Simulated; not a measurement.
Run this with the program through its Python package and show what comes out.

Contents of `c3h7clsi.xyz`:
```text
12

C    -1.11770   -0.80060    1.16510
Si    0.37260   -0.54520    0.23130
Cl    2.06800   -0.91560    1.21290
C     0.58690    1.21300   -0.50840
C     0.50640    0.05940   -1.48360
H    -1.26680   -0.00480    1.95720
H    -1.20460   -1.74390    1.61920
H    -2.00660   -0.62920    0.50300
H    -0.37840    1.81310   -0.34490
H     1.45060    1.69970   -0.26320
H    -0.37830   -0.05490   -2.07700
H     1.44480   -0.14620   -1.97770
```

Script `energy.py`:
```python
"""Single point of C3H7ClSi."""

import warnings

import dft as az
import numpy as np

BASIS = "def2-SVP"
LEVEL = "MP2"

warnings.simplefilter("ignore", az.DeckWarning)

c3h7clsi = az.Crystal.molecule_from_extxyz("c3h7clsi.xyz")

setup = c3h7clsi.calculation().basis(gaussian=BASIS).correlation(LEVEL).forces()
outcome = setup.run(threads=1, pin="off")
r = outcome.report

print("reference energy %16.6f eV" % r["reference_energy_ev"])
print("total energy     %16.6f eV" % r["free_energy_ev"])
print("occupied (up, down):", r["n_occupied"], " virtual:", r["n_virtual"], " frozen:", r["n_frozen"])

parts = r["correlation"]
for name in ("random_phase", "coupled_cluster", "perturbative"):
    if name in parts:
        print(f"{name:16s} {parts[name]['energy']['hartree']:12.7f} Ha")
if "second_order" in parts:
    pair = parts["second_order"]
    print(f"MP2 same spin {pair['same_spin']['hartree']:.7f} Ha, opposite spin {pair['opposite_spin']['hartree']:.7f} Ha")

symbols = [site.symbol for site in c3h7clsi.cartesian_sites]
print("forces (eV/A)")
for symbol, f in zip(symbols, r["forces_ev_ang"]):
    print(f"  {symbol:2s} {f[0]:9.4f} {f[1]:9.4f} {f[2]:9.4f}")

charges = r["charge_distribution"]
print("dipole moment", round(4.803205 * float(np.linalg.norm(charges["dipole_moment_e_ang"])), 3), "D")
print("Mulliken:", [(s, round(q, 3)) for s, q in zip(symbols, charges["mulliken_charges_e"])])
```

Running `python energy.py` prints:
```text
reference energy    -23558.888185 eV
total energy        -23576.721902 eV
occupied (up, down): [15, 15]  virtual: [85, 85]  frozen: 13
MP2 same spin -0.1577018 Ha, opposite spin -0.4976752 Ha
forces (eV/A)
  C    -2.6468    2.2151    0.4536
  Si    0.8555    2.3116   -0.7731
  Cl    1.5036   -0.9306    0.8190
  C    -5.2723   -1.2454    0.8901
  C     0.7862   -0.2175   -0.0729
  H     0.5162   -0.8098   -0.5691
  H    -0.2397   -1.7437    0.7697
  H     0.5411   -0.3732    0.2230
  H     1.4642   -0.5445   -0.5886
  H     2.7858    1.4740    0.2544
  H    -0.5692    0.1423   -0.7980
  H     0.2755   -0.2785   -0.6080
dipole moment 1.898 D
Mulliken: [('C', -0.319), ('Si', 0.547), ('Cl', -0.25), ('C', -0.302), ('C', -0.19), ('H', 0.094), ('H', 0.069), ('H', 0.075), ('H', 0.068), ('H', 0.054), ('H', 0.073), ('H', 0.081)]
```

What to keep in mind:
- Total energies depend on the basis set; only differences at equal settings carry meaning.
- The geometry is a force-field or estimated start, not a minimum of this method, and the basis set is short of its limit.
- Timing: 5.9 s on 1 thread of Intel(R) Xeon(R) Platinum 8375C CPU @ 2.90GHz (Ice Lake), with other jobs on the host, peak memory 0.35 GiB.

(A comment or docstring line of the script was reworded after the run, the code is as it ran; lines on the test bed's own set-up are left out of the output.)
